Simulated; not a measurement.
# MoRh3: energies, forces and stress near the listed structure

Method: DFT PBEsol, scalar-relativistic, plane waves, PAW.

## Step 1: The structure to begin with

It takes space group P-6m2 (No. 187, hexagonal). Conventional cell: a = 2.773 Å, b = 2.773 Å, c = 8.828 Å, α = 90.00°, β = 90.00°, γ = 120.00°. Mo (site symmetry -6m2) has 6 Rh at 2.69 Å and 6 Mo at 2.77 Å as nearest neighbours. Rh (site symmetry -6m2) is surrounded by 12 Rh at 2.76 to 2.77 Å. Rh (site symmetry 3m) has 3 Mo at 2.69 Å and 9 Rh at 2.76 to 2.77 Å as nearest neighbours.

Structure file:

```
CELL_PARAMETERS angstrom
2.77292 0.00000 0.00000
-1.38646 2.40142 0.00000
0.00000 0.00000 8.82808
ATOMIC_POSITIONS crystal
Mo 0.00000 0.00000 0.00000
Rh 0.00000 0.00000 0.50000
Rh 0.66667 0.33333 0.24533
Rh 0.66667 0.33333 0.75467
```

The structure comes from the Materials Project (structure only).

## Step 2: Substitution of an element: Rh → Ru, probe on a coarse mesh

Against the listed cell: Ru takes all sites of Rh, and lengths are scaled by 1.012 as a first guess of the size; strain xx, yy, zz, yz, xz, xy = -5.3, -5.3, +3.7, +0.0, +0.0, +0.0 %; atoms moved by 0.15 Å root mean square, at most 0.21 Å.

Contents of input.yaml:

```yaml
crystal:
  lattice:
    - [2.6591686448, 0.0, 0.0]
    - [-1.3295843224, 2.3029075994, 0.0]
    - [0.0, 0.0, 9.2703289844]
  atoms:
    - { symbol: Mo, position: [0.0, 0.0, 0.0] }
    - { symbol: Ru, position: [0.0, 0.0, 0.5] }
    - { symbol: Ru, position: [0.66666667, 0.33333333, 0.2693612406] }
    - { symbol: Ru, position: [0.66666667, 0.33333333, 0.7306387594] }
basis:
  ecutwfc: 420
kpoints:
  mp_grid: { grid: [9, 9, 2] }
hamiltonian:
  xc: pbesol
scf:
  occupations: { method: gaussian, width: 0.1 }
output:
  forces: true
  stress: true
  eigenvalues: true
```

On the command line:

```console
> dft run input.yaml --threads 1 --pin off --max-ram 1331MiB --backend cpu --events-out ev --progress --plain --runs-dir out
```

**Question.** How long does this run take on 1 thread of an x86-64 CPU, shared host, and how much memory does it need?

About 8.5 s, with a peak of 0.34 GiB.
